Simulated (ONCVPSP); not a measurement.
# Nickel: generating and testing an ONCV potential

Do these settings give a usable potential? It is generated, then checked for transferability, scattering, ghosts and hardness.

The numbers are computed with ONCVPSP 4.0.1.1 (patched build) (PBEsol, scalar-relativistic, spin-unpolarised reference atom).

### 1 The atom and the settings

The settings as typed:

```
element                 : nickel (Ni, Z = 28)
type                    : optimised norm-conserving Vanderbilt (ONCV)
frozen core             : [Ar]
valence charge          : 10
reference configuration : 3d8 4s2
partial waves           : 4s: rc 2.00 bohr, ncon 3, nbas 6, qcut 2.9 1/bohr, 1 projector; p scattering state at 0.06 Ha: rc 1.65 bohr, ncon 3, nbas 6, qcut 5.9 1/bohr, 3 projectors, debl 2.8 Ha; 3d: rc 0.95 bohr, ncon 5, nbas 9, qcut 18.5 1/bohr, 2 projectors, debl 0.4 Ha
local potential         : polynomial inside 0.70 bohr (lpopt 5, dvloc0 2 Ha)
core correction         : Teter function, fcfact 5.25, rcfact 1.8
```

The outer shells as boxes (Hund's rule for the drawing; the calculation is spin-unpolarised):

```
[Ar] core
3d [↑↓][↑↓][↑↓][↑ ][↑ ]
4s [↑↓]
```

An earlier all-electron run gives the scale for the radii.

All-electron outer shells of the reference configuration (PBEsol, scalar-relativistic, ld1.x):

```tsv
shell	level (eV)	outermost node (bohr)	outermost maximum (bohr)
3p	-71.25	0.27	0.65
3d	-8.90	–	0.63
4s	-5.66	0.92	2.24
4p	-1.19	1.00	3.14
```

### 2 Generation

File Ni.dat:

```
# ATOM AND REFERENCE CONFIGURATION
# atsym  z   nc   nv     iexc    psfile
  Ni 28.00    5    2  -116133      upf
#
#   n    l    f
    1    0    2.00
    2    0    2.00
    2    1    6.00
    3    0    2.00
    3    1    6.00
    3    2    8.00
    4    0    2.00
#
# PSEUDOPOTENTIAL AND OPTIMIZATION
# lmax
    2
#
#   l,   rc,      ep,       ncon, nbas, qcut
    0    2.00    0.00    3    6    2.90
    1    1.65    0.06    3    6    5.90
    2    0.95    0.00    5    9   18.50
#
# LOCAL POTENTIAL
# lloc, lpopt,  rc(5),   dvloc0
    4    5    0.70    2.00
#
# VANDERBILT-KLEINMAN-BYLANDER PROJECTORs
# l, nproj, debl
    0    1    4.00
    1    3    2.80
    2    2    0.40
#
# MODEL CORE CHARGE
# icmod, fcfact, rcfact
    3    5.25    1.80
#
# LOG DERIVATIVE ANALYSIS
# epsh1, epsh2, depsh
   -2.00    5.00    0.02
#
# OUTPUT GRID
# rlmax, drl
    6.00    0.01
#
# TEST CONFIGURATIONS
# ncnf
    4
# nvcnf
#   n    l    f
    2
    3    2    8.00
    4    0    1.00
#
    2
    3    2    8.00
    4    0    0.00
#
    2
    3    2    7.00
    4    0    0.00
#
    3
    3    2    7.00
    4    0    2.00
    4    1    1.00
#
```

Run with:

```
$ oncvpsp.x < Ni.dat > Ni.out
```

The output, Ni.out (without the consistency checks and plot data):

```text
ONCVPSP  (Optimized Norm-Conservinng Vanderbilt PSeudopotential)
scalar-relativistic version 4.0.1.1, modified

#   n    l    f        energy (Ha)
    1    0    2.00    -3.0150409E+02
    2    0    2.00    -3.6045957E+01
    2    1    6.00    -3.1022624E+01
    3    0    2.00    -4.0709978E+00
    3    1    6.00    -2.6185621E+00
    3    2    8.00    -3.2709799E-01
    4    0    2.00    -2.0809704E-01

Reference configufation results
  iterations    31
  all-electron total energy (Ha)   -1.51923584D+03

Begin loop to  construct optimized pseudo wave functions
and semi-local pseudopoentials for all angular momenta

Calculating optimized projector #   1

 for l=   0

    Fraction of norm inside rc  0.250644
    Optimizing pswf for qcut=   2.90 a_B^-1,  ecut=   4.21 Ha
    Residual kinetic energy error=  2.02D-03 Ha

    Energy error per electron        Cutoff
         Ha          eV             Ha
         0.01000     0.27211        2.76
         0.00100     0.02721        5.75
         0.00010     0.00272       20.32
         0.00001     0.00027       34.91

   Wellstate for l =  1  n =  4
     eigenvalue =   0.0600
     asymptotic potential =   0.5600
     half-point radius =  4.7020

   Wellstate for l =  1  n =  6
     eigenvalue =   2.8600
     asymptotic potential =   3.3600
     half-point radius =  3.6933

   Wellstate for l =  1  n =  7
     eigenvalue =   5.6600
     asymptotic potential =   6.1600
     half-point radius =  3.4090

Calculating optimized projector #   1

 for l=   1

    Fraction of norm inside rc  0.079888
    Optimizing pswf for qcut=   5.89 a_B^-1,  ecut=  17.36 Ha
    Residual kinetic energy error=  2.66D-04 Ha

    Energy error per electron        Cutoff
         Ha          eV             Ha
         0.01000     0.27211        4.86
         0.00100     0.02721       14.30
         0.00010     0.00272       37.66
         0.00001     0.00027       81.95

Calculating optimized projector #   2

 for l=   1

    Fraction of norm inside rc  0.118578
    Optimizing pswf for qcut=   5.89 a_B^-1,  ecut=  17.36 Ha
    Residual kinetic energy error=  6.90D-03 Ha

    Energy error per electron        Cutoff
         Ha          eV             Ha
         0.01000     0.27211       16.22
         0.00100     0.02721       49.33
         0.00010     0.00272       81.31

Calculating optimized projector #   3

 for l=   1

    Fraction of norm inside rc  0.080264
    Optimizing pswf for qcut=   5.89 a_B^-1,  ecut=  17.36 Ha
    Residual kinetic energy error=  3.33D-02 Ha

    Energy error per electron        Cutoff
         Ha          eV             Ha
         0.01000     0.27211       20.46
         0.00100     0.02721       39.00
         0.00010     0.00272       98.59

   Wellstate for l =  2  n =  4
     eigenvalue =   0.0729
     asymptotic potential =   0.5729
     half-point radius = 22.3261

Calculating optimized projector #   1

 for l=   2

    Fraction of norm inside rc  0.570190
    Optimizing pswf for qcut=  18.50 a_B^-1,  ecut= 171.20 Ha
    Residual kinetic energy error=  7.49D-07 Ha

    Energy error per electron        Cutoff
         Ha          eV             Ha
         0.01000     0.27211      100.54
         0.00100     0.02721      122.71
         0.00010     0.00272      140.31
         0.00001     0.00027      154.54

Calculating optimized projector #   2

 for l=   2

    Fraction of norm inside rc  0.004053
    Optimizing pswf for qcut=  18.50 a_B^-1,  ecut= 171.20 Ha
    Residual kinetic energy error=  3.05D-09 Ha

    Energy error per electron        Cutoff
         Ha          eV             Ha
         0.01000     0.27211       35.70
         0.00100     0.02721       70.75
         0.00010     0.00272       99.25
         0.00001     0.00027      122.05

Construct Vanderbilt / Kleinmman-Bylander projectors

B matrix Hermiticity error, ll=   1
   1   2   -1.0347E-04
   1   3    1.9761E-04
   2   3    1.5530E-04

  Orthonormal projector coefficients  4.3853E+01 -6.7988E+00  3.1297E+00

B matrix Hermiticity error, ll=   2
   1   2    9.7394E-06

  Orthonormal projector coefficients -1.7051E+01 -4.1921E+00

Model core correction analysis
  based on d2Exc/dn_idn_j

d2excae - all-electron derivatives

   -2.659900D-02   -6.760615D-03
   -6.759041D-03   -3.281334D-02

d2excps - pseudofunction derivatives with no core correction

   -4.716455D-02   -7.458402D-03
   -7.456749D-03   -3.311780D-02

rms 2nd derivative error    1.029573E-02

rmatch, rhocmatch    1.0387    4.9283

Teter function model core charge with specified parameters

d2excps - pseudofunction derivatives with core correction

   -2.898351D-02   -4.945678D-03
   -4.945103D-03   -2.928534D-02

rms 2nd derivative error    2.485809E-03

Pseudoatom total energy  -39.085487

Diagnostic tests using Vanderbilt-Kleinman-Bylander pseudopotentials
  1 or more projectors used as specified by nproj input data

   l    rcore       rmatch      e in        delta e   norm test  slope test

   0   2.0057948   2.0666950  -0.2080970   0.0000193   1.0000357   0.9994572

   1   1.6563462   1.7066364   0.0600000  -0.0004030   1.0003137   1.0003137
run_diag: lschvkbbe ERROR   2   2   1  60  2.85999999E+00  2.52399999E+00
   1   1.6563462   1.7066364   2.8600000  -0.3360000   0.0977721   0.1401383
run_diag: lschvkbbe ERROR   3   3   1  60  5.65999998E+00  5.04399999E+00
   1   1.6563462   1.7066364   5.6600000  -0.6160000   0.5528254   0.2707353

   2   0.9552936   0.9842984  -0.3270980  -0.0000058   1.0001411   1.0001313
   2   0.9552936   0.9842984   0.0729020  -0.0000143   1.0002646   1.0002646

 Testing for bound ghosts
   n   l    E NL Schr. Eq   E Basis Diag.   E Cutoff

       0                      -10.253258     18.67  WARNING - GHOST(-)
   1   0       -0.208078       -0.197453     18.67

       1                       -2.386332     79.69  WARNING - GHOST(-)
   2   1       -0.043827        0.062109     79.69

   3   2       -0.327104       -0.300734    485.16

 Testing for highly-localized positive-energy ghosts
       l    <radius>/rc     E Basis Diag.   E Cutoff

       1        0.491236       55.882885     79.69  WARNING - GHOST(+)

Test configuration 0

   n   l     f        eae           eps        diff
   1   0  2.0000 -301.50409289
   2   0  2.0000  -36.04595739
   2   1  6.0000  -31.02262425
   3   0  2.0000   -4.07099776
   3   1  6.0000   -2.61856205
   3   2  8.0000   -0.32709799   -0.32710380   -5.80D-06
   4   0  2.0000   -0.20809704   -0.20807776    1.93D-05

    Total energies and differences
      AE_ref= -1.51923584D+03  AE_tst= -1.51923584D+03  dif=  0.00D+00
      PS_ref= -3.90854871D+01  PS_tst= -3.90854871D+01  dif= -7.82D-14
      PSP excitation error=  7.82D-14

Test configuration 1

   n   l     f        eae           eps        diff
   1   0  2.0000 -301.84076310
   2   0  2.0000  -36.37529413
   2   1  6.0000  -31.35257772
   3   0  2.0000   -4.40592003
   3   1  6.0000   -2.95400625
   3   2  8.0000   -0.65982914   -0.66017085   -3.42D-04
   4   0  1.0000   -0.48425497   -0.48882394   -4.57D-03

    Total energies and differences
      AE_ref= -1.51923584D+03  AE_tst= -1.51889271D+03  dif=  3.43D-01
      PS_ref= -3.90854871D+01  PS_tst= -3.87407722D+01  dif=  3.45D-01
      PSP excitation error= -1.58D-03

Test configuration 2

   n   l     f        eae           eps        diff
   1   0  2.0000 -302.23184236
   2   0  2.0000  -36.75496809
   2   1  6.0000  -31.73320281
   3   0  2.0000   -4.79274460
   3   1  6.0000   -3.34120912
   3   2  8.0000   -1.04147512   -1.05083331   -9.36D-03

    Total energies and differences
      AE_ref= -1.51923584D+03  AE_tst= -1.51825836D+03  dif=  9.77D-01
      PS_ref= -3.90854871D+01  PS_tst= -3.80934118D+01  dif=  9.92D-01
      PSP excitation error= -1.46D-02

Test configuration 3

   n   l     f        eae           eps        diff
   1   0  2.0000 -302.98356898
   2   0  2.0000  -37.52766068
   2   1  6.0000  -32.50392377
   3   0  2.0000   -5.52157176
   3   1  6.0000   -4.06174897
   3   2  7.0000   -1.72832343   -1.76032717   -3.20D-02

    Total energies and differences
      AE_ref= -1.51923584D+03  AE_tst= -1.51688258D+03  dif=  2.35D+00
      PS_ref= -3.90854871D+01  PS_tst= -3.66981411D+01  dif=  2.39D+00
      PSP excitation error= -3.41D-02

Test configuration 4

   n   l     f        eae           eps        diff
   1   0  2.0000 -301.81629185
   2   0  2.0000  -36.38548725
   2   1  6.0000  -31.35949481
   3   0  2.0000   -4.37533414
   3   1  6.0000   -2.91613711
   3   2  7.0000   -0.59599970   -0.61237258   -1.64D-02
   4   0  2.0000   -0.29724947   -0.29655233    6.97D-04
   4   1  1.0000   -0.09600599   -0.09485549    1.15D-03

    Total energies and differences
      AE_ref= -1.51923584D+03  AE_tst= -1.51884709D+03  dif=  3.89D-01
      PS_ref= -3.90854871D+01  PS_tst= -3.86893514D+01  dif=  3.96D-01
      PSP excitation error= -7.38D-03
```

Run time: 6.6 s. Hardware: 1 thread of Neoverse-N1, shared host.

All-electron and pseudo partial waves u(r) = r·R(r), from the program's wave files:

```csv
r (bohr),4s AE,4s PS,3d AE,3d PS
0.100,0.0867,0.0120,0.0943,0.0352
0.200,0.1491,0.0255,0.3608,0.2284
0.300,-0.0146,0.0416,0.6329,0.5507
0.400,-0.1808,0.0611,0.8288,0.8392
0.500,-0.2661,0.0843,0.9389,0.9854
0.600,-0.2688,0.1113,0.9792,1.0093
0.700,-0.2129,0.1417,0.9717,0.9801
0.800,-0.1236,0.1753,0.9355,0.9361
0.900,-0.0199,0.2118,0.8835,0.8834
1.000,0.0860,0.2511,0.8243,0.8242
1.100,0.1865,0.2933,0.7631,0.7630
1.200,0.2778,0.3382,0.7029,0.7028
1.300,0.3581,0.3852,0.6453,0.6452
1.400,0.4268,0.4333,0.5913,0.5912
1.500,0.4844,0.4806,0.5411,0.5411
1.600,0.5314,0.5249,0.4950,0.4949
1.700,0.5689,0.5640,0.4527,0.4526
1.800,0.5978,0.5956,0.4140,0.4140
1.900,0.6192,0.6187,0.3788,0.3787
2.000,0.6338,0.6338,0.3466,0.3466
2.100,0.6426,0.6426,0.3174,0.3173
2.200,0.6464,0.6464,0.2906,0.2906
2.300,0.6458,0.6458,0.2663,0.2662
2.400,0.6415,0.6415,0.2440,0.2440
2.500,0.6340,0.6340,0.2237,0.2237
2.600,0.6239,0.6239,0.2052,0.2051
```

Densities times 4π (e/bohr³); a dash where the program caps the true core:

```csv
r (bohr),pseudo valence,true core,model core
0.100,1.022,–,25.64
0.300,26.99,–,23.85
0.500,31.14,44.6,20.61
0.700,15.77,24.71,16.51
0.900,7.819,10.04,12.22
1.100,3.992,3.562,8.317
1.300,2.147,1.204,5.166
1.500,1.246,0.4017,2.899
1.700,0.7872,0.1342,1.446
1.900,0.5299,0.04524,0.6268
2.100,0.3699,0.01542,0.2268
2.300,0.2649,0.005309,0.06344
2.500,0.1927,0.001848,0.0114
```

### 3 The configuration tests of the same run

The tests as a table, with energies relative to 3d8 4s2.

| valence configuration | charge | ΔE all-electron (eV) | error AE − PS (meV) |
| --- | --- | --- | --- |
| 3d8 4s1 | +1 | 9.337 | -43 |
| 3d8 4s0 | +2 | 26.598 | -397 |
| 3d7 4s0 | +3 | 64.035 | -928 |
| 3d7 4s2 4p1 | 0 | 10.579 | -201 |

### 4 Does it scatter like the atom?

Taken from the files of the generation run. The phase is arctan(r·R′/R) of the radial function R, unwrapped, with energies in Ha. A pole is an energy at which the radial function vanishes at the test radius. The pseudo phase is shifted by a multiple of π to meet the all-electron one at the reference energy. Levels narrower than the energy grid can be missing from the poles. The last column is the largest difference on the grid between −0.5 and +0.5 Ha.

| channel | radius (bohr) | reference (Ha) | poles AE | poles PS | window around the reference with phases within 0.05 rad (Ha) | largest difference near zero (rad) |
| --- | --- | --- | --- | --- | --- | --- |
| s | 2.03 | -0.21 | 1.86 | 1.31, 3.81 | below 1.0 | 0.013 |
| p | 1.68 | 0.06 | 4.74 | 4.74 | the whole range | 0.001 |
| d | 0.97 | -0.33 | 2.36 | 2.36 | the whole range | 0.000 |

Phases (rad) along the scan:

```csv
E (Ha),s AE,s PS,p AE,p PS
-1.98,1.167,1.155,1.331,1.368
-1.62,1.083,1.069,1.252,1.264
-1.26,0.941,0.925,1.176,1.181
-0.90,0.665,0.649,1.087,1.089
-0.54,0.092,0.083,0.966,0.967
-0.18,-0.649,-0.649,0.782,0.782
0.18,-1.079,-1.086,0.483,0.482
0.54,-1.287,-1.307,0.023,0.022
0.90,-1.404,-1.443,-0.485,-0.485
1.26,-1.481,-1.556,-0.852,-0.853
1.62,-1.538,-1.709,-1.076,-1.076
1.98,-1.586,-2.397,-1.216,-1.216
2.34,-1.630,-4.306,-1.309,-1.309
2.70,-1.675,-4.539,-1.375,-1.376
3.06,-1.727,-4.622,-1.426,-1.426
3.42,-1.795,-4.672,-1.466,-1.466
3.78,-1.900,-4.709,-1.500,-1.500
4.14,-2.099,-4.742,-1.528,-1.528
4.50,-2.586,-4.774,-1.554,-1.554
4.86,-3.555,-4.807,-1.579,-1.579
```

### 5 Plane-wave cutoff and ghosts

From the same output: the cutoffs (Ha) at which the residual kinetic energy of the hardest occupied pseudo-wave falls to 1 and 0.1 mHa per electron are 123 Ha and 140 Ha.

The program's own ghost test: GHOST(-) flagged for s at -279.0 eV, p at -64.9 eV; GHOST(+) flagged for p at 1520.7 eV.

Cutoff (Ha) at which the first wave of each channel reaches a given error (Ha per electron):

```csv
error,s,p,d
1.0e-02,2.8,4.9,100.5
3.2e-03,3.8,11.6,112.0
1.0e-03,5.8,14.3,122.7
3.2e-04,15.6,17.1,131.6
1.0e-04,20.3,37.7,140.3
3.2e-05,24.1,55.7,147.3
1.0e-05,34.9,81.9,154.5
```

### 6 Results

```
                                                quantity                            value
  cutoffs for 1 and 0.1 mHa per electron, occupied waves                123 Ha and 140 Ha
                                            bound ghosts  s at -279.01 eV, p at -64.94 eV
                                          GHOST(+) flags                     p at 1521 eV
                            largest test error (AE − PS)            -928 meV, for 3d7 4s0
largest phase difference near zero energy, channels read                        0.013 rad
 rms error of d²Exc/dn², without and with the model core               10.30 and 2.49 mHa
```

What this shows: A bound ghost (s, p) makes it unfit for use: electrons can fall into a state that the atom doesn't have. By total energies transferability is poor: the largest error is 928 meV on 64.0 eV, for 3d7 4s0. That test lies far up in energy; among those under 40 eV, nearer to bonding, the largest error is 397 meV. It counts as very hard, with 123 Ha needed at the looser tolerance. At the looser tolerance the 3d wave is the slowest; 4s needs 6 Ha. Near zero energy the phases of the channels with partial waves agree within 0.013 rad. The program also flags highly localised states, GHOST(+) (p). These are tests on the free atom; a crystal test is still owed.
